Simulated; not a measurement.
# HfO2: what a guessed cell relaxes into, part 2 of 3

Aim: relax a trial structure of HfO2 and see where it ends.

DFT PBE, scalar-relativistic, plane waves, PAW.

## 3. A loose first relaxation

Contents of input.yaml:

```yaml
crystal:
  lattice:
    - [4.46645979, 2.57871176, 2.59569491]
    - [-4.46645979, 2.57871176, 2.59569491]
    - [0.0, -5.15742353, 2.59569491]
  atoms:
    - { symbol: Hf, position: [0.5, 0.5, 0.0] }
    - { symbol: Hf, position: [0.0, 0.5, 0.5] }
    - { symbol: Hf, position: [0.5, 0.0, 0.5] }
    - { symbol: O, position: [0.2273139, 0.63663018, 0.2273139] }
    - { symbol: O, position: [0.2273139, 0.2273139, 0.63663018] }
    - { symbol: O, position: [0.63663018, 0.2273139, 0.2273139] }
    - { symbol: O, position: [0.7726861, 0.36336982, 0.7726861] }
    - { symbol: O, position: [0.36336982, 0.7726861, 0.7726861] }
    - { symbol: O, position: [0.7726861, 0.7726861, 0.36336982] }
basis:
  ecutwfc: 420
kpoints:
  mp_grid: { grid: [3, 3, 3] }
hamiltonian:
  xc: pbe
scf:
  occupations: { method: gaussian, width: 0.1 }
  lower_state_search: "off"
output:
  forces: true
  stress: true
  eigenvalues: true
relax:
  adjacent_minimum: "off"
  f_tol: 0.04
  max_steps: 70
  cell: { stress_tol: 0.4 }
```

The run is started by

```bash
$ dft run input.yaml --threads 1 --pin off --max-ram 2560MiB --backend cpu --events-out ev --progress --plain --runs-dir out
```

Log:

```text
Warning: RAYON_NUM_THREADS=1 ignored (pool sized by the plan → 1); use --threads N
Engine: dft, aarch64-unknown-linux-gnu
Pseudopotentials: kind: paw
Pseudopotential: Hf, paw, valence charge 26, recommended cutoff 420 eV (normal), Hf.paw
Pseudopotential: O, paw, valence charge 6, recommended cutoff 420 eV (normal), O.paw
Functional definition: PBE
  parameter kappa = 0.804
  parameter beta = 0.06672455060314922
  exchange = pbe_x(kappa = kappa, mu = beta*pi^2/3)
  correlation = pbe_c(beta = beta)
Crystal: 9 atoms, lattice volume = 179.379 Å³
Basis set: ecut = 420 eV, 3531 PW (Γ), exchange–correlation on 80×80×80 points (8 copies of the dense FFT grid, shifted against one another)
Bands: 69, of which v1, the nominal top of the filled ones, is band 57 counted from 1 (56 counted from 0)
Symmetry: 12 space group operations
Space group: R-3m (ITA 166), of the structure as read, at distance tolerance 5.6e-5 Å
k-points: 6 of 27
Non-local potential: Hf, projectors of the file, l = 0: 3, l = 1: 2, l = 2: 2, l = 3: 3
Non-local potential: O, projectors of the file, l = 0: 2, l = 1: 2, l = 2: 1
PAW form: soft (Blöchl's): semilocal exchange-correlation on the pseudo side does not see the compensation charge
PAW one-centre angular grid: Hf, 590 points (default); XC on 64 Gauss nodes
PAW one-centre angular grid: O, 110 points (default); XC on 64 Gauss nodes
Initial density: superposition of atomic densities (neutral atoms: chi_scale 0, normalization atom), corrected by the library's trained network
Initial wavefunctions: pseudopotential atomic-orbital guess
Functional: x = pbe(κ = 0.804, μ = 0.2195149727645171), c = pbe(β = 0.06672455060314922)
SCF iter   1: F=—  HF=-50574.678548 eV  |F-HF|=—  |Δ(HF+E_count)|=         —  Δρ=6.32e-3  dr2=8.80e-2  ethr=1.77e-3  ⟨swp⟩=5.0  Hψ=1323  notcnv=0
preconditioner: auto → Resta (q_TF=auto, 2.530 Å⁻¹)  ε∞=4.1  [insulator: Δε(μ)=1.914 eV  Ē_g=16.310 eV  σ=0.100 eV  W_gap=1.00  n_scr=50 (ndim 8)  ℏωp=28.8 eV  f_vac=0.230  D(μ)=0.00/eV (n_scr^D=0)  ε∞_Penn≈4.1]
SCF iter   2: F=—  HF=-50574.670915 eV  |F-HF|=—  |Δ(HF+E_count)|=   7.63e-3  Δρ=4.19e-3  dr2=2.04e-2  ethr=7.72e-5  ⟨swp⟩=2.0  Hψ=741  notcnv=0  defer=1
SCF iter   3: F=—  HF=-50574.668050 eV  |F-HF|=—  |Δ(HF+E_count)|=   2.86e-3  Δρ=1.49e-3  dr2=3.72e-3  ethr=1.79e-5  ⟨swp⟩=2.0  Hψ=656  notcnv=0  defer=1
SCF iter   4: F=—  HF=-50574.667899 eV  |F-HF|=—  |Δ(HF+E_count)|=   1.52e-4  Δρ=3.02e-4  dr2=3.14e-4  ethr=3.27e-6  ⟨swp⟩=2.0  Hψ=496  notcnv=0  defer=1
SCF iter   5: F=—  HF=-50574.667994 eV  |F-HF|=—  |Δ(HF+E_count)|=   9.50e-5  Δρ=1.79e-4  dr2=9.68e-5  ethr=2.75e-7  ⟨swp⟩=2.0  Hψ=644  notcnv=0  defer=1
SCF iter   6: F=—  HF=-50574.668035 eV  |F-HF|=—  |Δ(HF+E_count)|=   4.13e-5  Δρ=5.99e-5  dr2=1.77e-5  ethr=8.49e-8  ⟨swp⟩=2.0  Hψ=606  notcnv=0  defer=1
SCF iter   7: F=—  HF=-50574.668047 eV  |F-HF|=—  |Δ(HF+E_count)|=   1.17e-5  Δρ=2.37e-5  dr2=1.50e-6  ethr=1.55e-8  ⟨swp⟩=2.0  Hψ=625  notcnv=0  defer=1
SCF iter   8: F=-50574.668049 eV  HF=-50574.668049 eV  |F-HF|=4.51e-8  |Δ(HF+E_count)|=   2.08e-6  Δρ=4.47e-6  dr2=5.27e-8  ethr=8.77e-11  ⟨swp⟩=7.8  Hψ=2015  notcnv=0
SCF 1 converged in 8 iterations: F = -50574.668049 eV  dr2 = 5.27e-8
relax step   1: F+E_penalty+E_count = -50574.66804874 eV  Δ(F+E_penalty+E_count) = +0.000e0 eV  max|allowed force component| = 1.459e0 eV/Å  Δτ_max = 0.0000 Å  P = -32.111 GPa  Ω = 179.379 Å³  (8 SCF iters, dr2 threshold 1.00e-7 eV, accepted)
Crystal: 9 atoms, lattice volume = 155.258 Å³
Basis set: ecut = 420 eV, 3015 PW (Γ), exchange–correlation on 80×80×80 points (8 copies of the dense FFT grid, shifted against one another)
Initial density: handed on by an earlier stage of this run
Initial wavefunctions: those handed on with the density
iter 1 solved again at ethr=2.50e-4 eV; its pass at ethr=3.10e-3 eV (dr2=2.85e-1 eV) is discarded
SCF iter   1: F=—  HF=-50579.798242 eV  |F-HF|=—  |Δ(HF+E_count)|=         —  Δρ=1.38e-2  dr2=2.85e-1  ethr=2.50e-4  ⟨swp⟩=1.0  Hψ=2052  notcnv=0
preconditioner: auto → Resta (q_TF=auto, 2.591 Å⁻¹)  ε∞=4.4  [insulator: Δε(μ)=2.111 eV  Ē_g=16.902 eV  σ=0.100 eV  W_gap=1.00  n_scr=50 (ndim 8)  ℏωp=31.0 eV  f_vac=0.191  D(μ)=0.00/eV (n_scr^D=0)  ε∞_Penn≈4.4]
SCF iter   2: F=—  HF=-50579.732934 eV  |F-HF|=—  |Δ(HF+E_count)|=   6.53e-2  Δρ=6.40e-3  dr2=9.73e-2  ethr=2.50e-4  ⟨swp⟩=2.0  Hψ=582  notcnv=0
SCF iter   3: F=—  HF=-50579.713247 eV  |F-HF|=—  |Δ(HF+E_count)|=   1.97e-2  Δρ=4.32e-3  dr2=3.68e-2  ethr=8.53e-5  ⟨swp⟩=2.0  Hψ=531  notcnv=0
SCF iter   4: F=—  HF=-50579.706308 eV  |F-HF|=—  |Δ(HF+E_count)|=   6.94e-3  Δρ=1.13e-3  dr2=2.92e-3  ethr=3.22e-5  ⟨swp⟩=2.0  Hψ=682  notcnv=0
SCF iter   5: F=—  HF=-50579.708733 eV  |F-HF|=—  |Δ(HF+E_count)|=   2.42e-3  Δρ=8.63e-4  dr2=1.39e-3  ethr=2.56e-6  ⟨swp⟩=2.0  Hψ=751  notcnv=0
SCF iter   6: F=—  HF=-50579.708295 eV  |F-HF|=—  |Δ(HF+E_count)|=   4.37e-4  Δρ=2.35e-4  dr2=1.48e-4  ethr=1.22e-6  ⟨swp⟩=2.0  Hψ=738  notcnv=0
SCF iter   7: F=—  HF=-50579.708481 eV  |F-HF|=—  |Δ(HF+E_count)|=   1.86e-4  Δρ=8.81e-5  dr2=2.52e-5  ethr=1.30e-7  ⟨swp⟩=2.0  Hψ=744  notcnv=0
SCF iter   8: F=—  HF=-50579.708543 eV  |F-HF|=—  |Δ(HF+E_count)|=   6.20e-5  Δρ=1.84e-5  dr2=7.34e-7  ethr=7.89e-10  ⟨swp⟩=6.0  Hψ=2074  notcnv=0
SCF iter   9: F=-50579.708546 eV  HF=-50579.708546 eV  |F-HF|=2.46e-7  |Δ(HF+E_count)|=   2.54e-6  Δρ=7.59e-6  dr2=1.13e-7  ethr=6.44e-10  ⟨swp⟩=6.0  Hψ=1593  notcnv=0
SCF 2 converged in 9 iterations: F = -50579.708546 eV  dr2 = 1.13e-7
relax step   2: F+E_penalty+E_count = -50579.70854612 eV  Δ(F+E_penalty+E_count) = -5.040e0 eV  max|allowed force component| = 5.347e-1 eV/Å  Δτ_max = 0.0738 Å  P = -24.324 GPa  Ω = 155.258 Å³  energy of the carried Pulay correction = +6.746e-2 eV  (9 SCF iters, dr2 threshold 9.00e-7 eV, accepted)
Crystal: 9 atoms, lattice volume = 133.986 Å³
Basis set: ecut = 420 eV, 2599 PW (Γ), exchange–correlation on 80×80×80 points (8 copies of the dense FFT grid, shifted against one another)
iter 1 solved again at ethr=2.95e-4 eV; its pass at ethr=3.10e-3 eV (dr2=3.36e-1 eV) is discarded
SCF iter   1: F=—  HF=-50582.273849 eV  |F-HF|=—  |Δ(HF+E_count)|=         —  Δρ=1.37e-2  dr2=3.33e-1  ethr=2.95e-4  ⟨swp⟩=1.0  Hψ=2224  notcnv=0
preconditioner: auto → Resta (q_TF=auto, 2.656 Å⁻¹)  ε∞=4.6  [insulator: Δε(μ)=2.374 eV  Ē_g=17.460 eV  σ=0.100 eV  W_gap=1.00  n_scr=44 (ndim 8)  ℏωp=33.3 eV  f_vac=0.165  D(μ)=0.00/eV (n_scr^D=0)  ε∞_Penn≈4.6]
SCF iter   2: F=—  HF=-50582.190792 eV  |F-HF|=—  |Δ(HF+E_count)|=   8.31e-2  Δρ=6.71e-3  dr2=1.18e-1  ethr=2.92e-4  ⟨swp⟩=2.0  Hψ=571  notcnv=0
SCF iter   3: F=—  HF=-50582.158089 eV  |F-HF|=—  |Δ(HF+E_count)|=   3.27e-2  Δρ=4.10e-3  dr2=2.97e-2  ethr=1.03e-4  ⟨swp⟩=2.2  Hψ=730  notcnv=0
SCF iter   4: F=—  HF=-50582.149676 eV  |F-HF|=—  |Δ(HF+E_count)|=   8.41e-3  Δρ=1.20e-3  dr2=3.59e-3  ethr=2.61e-5  ⟨swp⟩=2.0  Hψ=736  notcnv=0
SCF iter   5: F=—  HF=-50582.152300 eV  |F-HF|=—  |Δ(HF+E_count)|=   2.62e-3  Δρ=8.32e-4  dr2=1.08e-3  ethr=3.15e-6  ⟨swp⟩=2.0  Hψ=655  notcnv=0
SCF iter   6: F=—  HF=-50582.152185 eV  |F-HF|=—  |Δ(HF+E_count)|=   1.16e-4  Δρ=3.00e-4  dr2=1.30e-4  ethr=9.46e-7  ⟨swp⟩=2.0  Hψ=756  notcnv=0
SCF iter   7: F=—  HF=-50582.152357 eV  |F-HF|=—  |Δ(HF+E_count)|=   1.73e-4  Δρ=1.18e-4  dr2=3.66e-5  ethr=1.14e-7  ⟨swp⟩=2.0  Hψ=753  notcnv=0
SCF iter   8: F=—  HF=-50582.152465 eV  |F-HF|=—  |Δ(HF+E_count)|=   1.08e-4  Δρ=2.90e-5  dr2=1.25e-6  ethr=3.21e-8  ⟨swp⟩=2.5  Hψ=753  notcnv=0
SCF iter   9: F=-50582.152470 eV  HF=-50582.152470 eV  |F-HF|=3.18e-7  |Δ(HF+E_count)|=   5.00e-6  Δρ=8.99e-6  dr2=1.10e-7  ethr=7.89e-10  ⟨swp⟩=7.0  Hψ=1718  notcnv=0
SCF 3 converged in 9 iterations: F = -50582.152470 eV  dr2 = 1.10e-7
relax step   3: F+E_penalty+E_count = -50582.15247031 eV  Δ(F+E_penalty+E_count) = -2.444e0 eV  max|allowed force component| = 2.856e-1 eV/Å  Δτ_max = 0.0056 Å  P = -8.555 GPa  Ω = 133.986 Å³  energy of the carried Pulay correction = +1.356e-1 eV  (9 SCF iters, dr2 threshold 9.00e-7 eV, accepted)
[... 13 lines left out ...]
relax step   4: F+E_penalty+E_count = -50582.36226876 eV  Δ(F+E_penalty+E_count) = -2.098e-1 eV  max|allowed force component| = 2.119e-1 eV/Å  Δτ_max = 0.0911 Å  P = +5.629 GPa  Ω = 120.934 Å³  energy of the carried Pulay correction = +1.822e-1 eV  (8 SCF iters, dr2 threshold 9.00e-7 eV, accepted)
[... 13 lines left out ...]
relax step   5: F+E_penalty+E_count = -50582.45186928 eV  Δ(F+E_penalty+E_count) = -8.960e-2 eV  max|allowed force component| = 5.412e-2 eV/Å  Δτ_max = 0.0441 Å  P = -0.287 GPa  Ω = 126.064 Å³  energy of the carried Pulay correction = +1.634e-1 eV  (8 SCF iters, dr2 threshold 9.00e-7 eV, accepted)
[... 9 lines left out ...]
relax step   6: F+E_penalty+E_count = -50582.45402387 eV  Δ(F+E_penalty+E_count) = -2.155e-3 eV  max|allowed force component| = 1.504e-2 eV/Å  Δτ_max = 0.0044 Å  P = +0.008 GPa  Ω = 125.765 Å³  energy of the carried Pulay correction = +1.645e-1 eV  (5 SCF iters, dr2 threshold 5.61e-7 eV, accepted)
[... 11 lines left out ...]
relax step   7: F+E_penalty+E_count = -50582.41382572 eV  Δ(F+E_penalty+E_count) = +4.020e-2 eV  max|allowed force component| = 1.770e-2 eV/Å  Δτ_max = 0.0000 Å  P = -0.537 GPa  Ω = 125.765 Å³  stress off target by 5.97e-1 GPa  SCF on the basis re-selected at this cell (its energy is not comparable with the rows above)  (6 SCF iters)
[... 12 lines left out ...]
relax step   8: F+E_penalty+E_count = -50582.41651808 eV  Δ(F+E_penalty+E_count) = -2.692e-3 eV  max|allowed force component| = 7.200e-4 eV/Å  Δτ_max = 0.0045 Å  P = +0.005 GPa  Ω = 125.330 Å³  energy of the carried Pulay correction = +1.788e-3 eV  (6 SCF iters, dr2 threshold 8.90e-7 eV, accepted)
iter 1 solved again at ethr=7.13e-8 eV; its pass at ethr=3.10e-3 eV (dr2=8.13e-5 eV) is discarded
SCF iter   1: F=—  HF=-50582.414605 eV  |F-HF|=—  |Δ(HF+E_count)|=         —  Δρ=3.24e-5  dr2=2.60e-7  ethr=7.13e-8  ⟨swp⟩=4.0  Hψ=2604  notcnv=0
preconditioner: auto → Resta (q_TF=auto, 2.686 Å⁻¹)  ε∞=4.8  [insulator: Δε(μ)=2.634 eV  Ē_g=17.581 eV  σ=0.100 eV  W_gap=1.00  n_scr=42 (ndim 8)  ℏωp=34.5 eV  f_vac=0.171  D(μ)=0.00/eV (n_scr^D=0)  ε∞_Penn≈4.8]
SCF iter   2: F=—  HF=-50582.414624 eV  |F-HF|=—  |Δ(HF+E_count)|=   1.93e-5  Δρ=1.69e-5  dr2=1.15e-7  ethr=2.28e-10  ⟨swp⟩=2.2  Hψ=758  notcnv=0
SCF iter   3: F=—  HF=-50582.414624 eV  |F-HF|=—  |Δ(HF+E_count)|=   2.28e-7  Δρ=5.58e-6  dr2=3.39e-8  ethr=1.01e-10  ⟨swp⟩=2.2  Hψ=755  notcnv=0
SCF iter   4: F=—  HF=-50582.414624 eV  |F-HF|=—  |Δ(HF+E_count)|=   2.60e-8  Δρ=1.69e-6  dr2=8.84e-9  ethr=2.97e-11  ⟨swp⟩=2.0  Hψ=648  notcnv=0
SCF iter   5: F=-50582.414624 eV  HF=-50582.414624 eV  |F-HF|=1.38e-10  |Δ(HF+E_count)|=   1.72e-8  Δρ=7.78e-7  dr2=1.12e-9  ethr=5.05e-12  ⟨swp⟩=6.0  Hψ=1649  notcnv=0
SCF 9 converged in 5 iterations: F = -50582.414624 eV  dr2 = 1.12e-9
relax step   9: F+E_penalty+E_count = -50582.41462446 eV  Δ(F+E_penalty+E_count) = +1.894e-3 eV  max|allowed force component| = 6.287e-4 eV/Å  Δτ_max = 0.0000 Å  P = -0.018 GPa  Ω = 125.330 Å³  stress off target by 2.19e-2 GPa  SCF on the basis re-selected at this cell (its energy is not comparable with the rows above)  (5 SCF iters)
basis re-selected at this cell: Δ(F+E_penalty+E_count) = +1.894e-3 eV, ΔP = -0.023 GPa vs the last step (what re-selecting the basis moved, of the pressure what is left beyond the Pulay correction that the steps carried, after the strain that the cell walked since its last selection, with what the two solves' SCF thresholds leave and, on support functions, any second-order correction that the steps lacked; it is no measure of the basis error at this ecutwfc). This SCF's stress stands 2.19e-2 GPa from its target on what of the cell is left free (relax.cell.stress_tol is 4.00e-1 GPa) and its largest allowed force component is 6.29e-4 eV/Å (relax.f_tol is 4.00e-2 eV/Å): within both
SCF converged after 5 iterations
Free energy (F): -50582.414624 eV
Harris-Foulkes:  -50582.414624 eV  (|F-HF|=1.38e-10)
Internal energy: -50582.414624 eV  (E = F + TS)
E sigma→0 (E₀):  -50582.414624 eV
Fermi energy:    12.374040 eV
--- Per-component energies (eV) ---
  E_band       = -392.559897
  E_kinetic    = 2308.275274
  E_local      = -22011.621295  (includes V_loc(G=0)·N_el)
  E_nonlocal   = -3441.281428
  E_hartree    = 10025.146312
  E_xc         = -1340.426749
  E_vxc        = -1360.186204  (∫ρ·V_xc dr)
  E_paw        = -21729.246061  (= ΣΔE_a)
  E_vpaw       = 4061.949752  (= ΣTr[D̂ρ^β])
  E_aug_tail   = 0.014741  (compensation charges beyond the density's cutoff)
  E_ewald      = -14393.275418
  E_smearing   = -0.000000  (= −TS)
  E_closure    = -0.000000  (closes the sum)
  Σ components = -50582.414624   (vs F -50582.414624, Δ=0.00e0)
--- Forces (eV/Å), atoms counted from 1 ---
  atom   1  Hf     0.00000000     0.00000000     0.00000000
  atom   2  Hf     0.00000000    -0.00000000    -0.00000000
  atom   3  Hf    -0.00000000    -0.00000000     0.00000000
  atom   4  O     -0.00049495     0.00028576     0.00062869
  atom   5  O      0.00000000    -0.00057152     0.00062869
  atom   6  O      0.00049495     0.00028576     0.00062869
  atom   7  O      0.00049495    -0.00028576    -0.00062869
  atom   8  O     -0.00049495    -0.00028576    -0.00062869
  atom   9  O      0.00000000     0.00057152    -0.00062869
  max |Σ_I F_I| component: 3.54e-18 eV/Å
--- Stress (GPa, compression-positive) ---
       -0.021938      -0.000000       0.000000
       -0.000000      -0.021938      -0.000000
        0.000000      -0.000000      -0.010313
  P = ⅓ Tr σ = -0.0181 GPa (-0.181 kbar)
--- Band table (eV; the first three rows and the last of 6) ---
  k-point 0: bands = ["-49.9631", "-49.9363", "-49.9363", "-19.0205", "-19.0205", "-18.8581", "-18.7629", "-18.7214", "-18.7214", "-18.4732", "-18.4732", "-18.3718", "-6.8206", "-5.9231", "-5.9231", "-4.9728", "-4.9728", "-4.8541", "0.1310", "0.1310", "0.1588", "0.1605", "0.1605", "0.1619", "0.1713", "0.1713", "0.1884", "0.1884", "0.1891", "0.1952", "0.2090", "0.2254", "0.2254", "0.2484", "0.2629", "0.2629", "0.3024", "0.3024", "0.3937", "5.5927", "5.5927", "5.9997", "6.8931", "7.3553", "7.3553", "7.6369", "8.2499", "8.7966", "8.7966", "9.3037", "9.3037", "9.4569", "10.0085", "10.0085", "10.5277", "10.5277", "11.0571", "13.6910", "15.3063", "15.3063", "15.7491", "15.7491", "16.4635", "16.4635", "16.8417", "17.7005", "18.0263", "19.0912", "19.0912"]
  k-point 1: bands = ["-49.9574", "-49.9420", "-49.9363", "-18.9645", "-18.8914", "-18.8335", "-18.7464", "-18.7360", "-18.7204", "-18.5746", "-18.5660", "-18.4227", "-6.4288", "-5.7456", "-5.6942", "-5.3807", "-5.2090", "-5.0809", "0.1340", "0.1423", "0.1575", "0.1593", "0.1606", "0.1619", "0.1739", "0.1747", "0.1841", "0.1915", "0.1918", "0.2023", "0.2093", "0.2245", "0.2258", "0.2508", "0.2551", "0.2587", "0.2783", "0.2805", "0.3427", "6.0238", "6.3191", "6.7862", "7.1561", "7.3153", "7.5280", "7.7416", "7.8537", "8.1332", "8.6767", "8.8618", "8.9001", "9.1684", "9.3575", "10.1711", "10.2641", "10.3498", "10.7204", "14.3809", "15.2575", "15.6341", "15.7713", "16.0479", "16.3434", "16.4176", "16.9607", "17.1259", "18.1256", "18.9229", "19.4337"]
  k-point 2: bands = ["-49.9500", "-49.9487", "-49.9369", "-18.8802", "-18.8504", "-18.8268", "-18.7743", "-18.7465", "-18.7271", "-18.6168", "-18.5505", "-18.4999", "-6.0633", "-5.8064", "-5.6113", "-5.3946", "-5.3897", "-5.2731", "0.1391", "0.1426", "0.1560", "0.1583", "0.1600", "0.1608", "0.1753", "0.1755", "0.1787", "0.1931", "0.1992", "0.2032", "0.2189", "0.2226", "0.2244", "0.2428", "0.2528", "0.2589", "0.2760", "0.2845", "0.3092", "6.3371", "6.7522", "7.0024", "7.0726", "7.4343", "7.4823", "7.5434", "7.8238", "8.0793", "8.3819", "8.7446", "9.0369", "9.1750", "9.4318", "9.6499", "10.1295", "10.1956", "10.6164", "14.7495", "15.2289", "15.6419", "15.7257", "16.1809", "16.2433", "16.4182", "16.5167", "17.0438", "17.9760", "19.3704", "19.7442"]
  k-point 5: bands = ["-49.9549", "-49.9487", "-49.9320", "-19.0152", "-18.9381", "-18.8898", "-18.7844", "-18.6963", "-18.6922", "-18.5845", "-18.4517", "-18.4003", "-6.2390", "-5.8809", "-5.7516", "-5.3143", "-5.3047", "-5.0451", "0.1419", "0.1426", "0.1483", "0.1531", "0.1588", "0.1607", "0.1737", "0.1742", "0.1752", "0.1958", "0.1965", "0.2042", "0.2205", "0.2342", "0.2371", "0.2427", "0.2523", "0.2708", "0.2758", "0.2822", "0.3098", "6.1243", "6.5435", "6.6126", "7.1888", "7.3021", "7.6326", "7.7100", "8.0733", "8.4180", "8.4310", "8.8814", "9.1721", "9.4880", "9.5295", "9.5923", "10.0207", "10.0980", "10.2579", "13.7234", "14.9926", "15.5646", "15.7099", "15.8986", "16.1481", "16.8225", "17.1784", "17.5847", "18.8855", "19.2164", "19.7107"]
--- Relaxed structure (7 steps of the walk, 7 accepted, 2 SCFs on fresh bases) ---
  F+E_penalty+E_count = -50582.41462446 eV   max|allowed force component| = 6.287e-4 eV/Å   (the final SCF, on the basis selected at the relaxed cell)
  cell:  # Å, volume = 125.3298 Å³
    - [3.950450799833247, 2.2807938312155405, 2.3183042253124286]
    - [-3.950450799833247, 2.2807938312155405, 2.3183042253124286]
    - [1.0029703314160381e-33, -4.561587666896752, 2.318304220919012]
  atoms:
    - { symbol: Hf, position: [0.5, 0.5, -5.551115123125783e-17] }
    - { symbol: Hf, position: [5.551115123125783e-17, 0.5, 0.5] }
    - { symbol: Hf, position: [0.5, 5.551115123125783e-17, 0.5] }
    - { symbol: O, position: [0.23014316348984928, 0.627369794302902, 0.23014316348984912] }
    - { symbol: O, position: [0.23014316348984903, 0.23014316348984903, 0.6273697943029019] }
    - { symbol: O, position: [0.627369794302902, 0.23014316348984928, 0.23014316348984912] }
    - { symbol: O, position: [0.7698568365101509, 0.3726302056970981, 0.769856836510151] }
    - { symbol: O, position: [0.3726302056970981, 0.7698568365101509, 0.769856836510151] }
    - { symbol: O, position: [0.769856836510151, 0.769856836510151, 0.3726302056970982] }
```

It took 40 s on 1 thread of Arm Neoverse V2, shared host; peak memory 0.48 GiB.

Step by step:

```
step  E - E(step 1) (eV/cell)  largest force component (eV/Å)  pressure (GPa)  volume (Å³)
   1                   0.0000                          1.4592          -32.11       179.38
   2                  -5.0405                          0.5347          -24.32       155.26
   3                  -7.4844                          0.2856           -8.55       133.99
   4                  -7.6942                          0.2119            5.63       120.93
   5                  -7.7838                          0.0541           -0.29       126.06
   6                  -7.7860                          0.0150            0.01       125.77
   7                  -7.7458                          0.0177           -0.54       125.77
   8                  -7.7485                          0.0007            0.00       125.33
   9                  -7.7466                          0.0006           -0.02       125.33
```

Step 1 is the start. Steps 7, 9 each repeat the geometry before them on a plane-wave basis chosen anew, so the energy can jump there without any move.

Lengths and angles in the start's conventional setting:

|  | before | after | change |
| --- | --- | --- | --- |
| a (Å) | 8.933 | 7.901 | -11.6 % |
| b (Å) | 8.933 | 7.901 | -11.6 % |
| c (Å) | 7.787 | 6.955 | -10.7 % |
| volume (Å³/atom) | 19.93 | 13.93 | -30.1 % |
| shortest distance (Å) | 2.391 | 2.096 | -12.3 % |
| space group (0.01 Å) | R-3m | R-3m | same |

Forces and stress were held to the start's 12 operations: a distortion of lower symmetry was not tested.

[end of part 2 of 3]
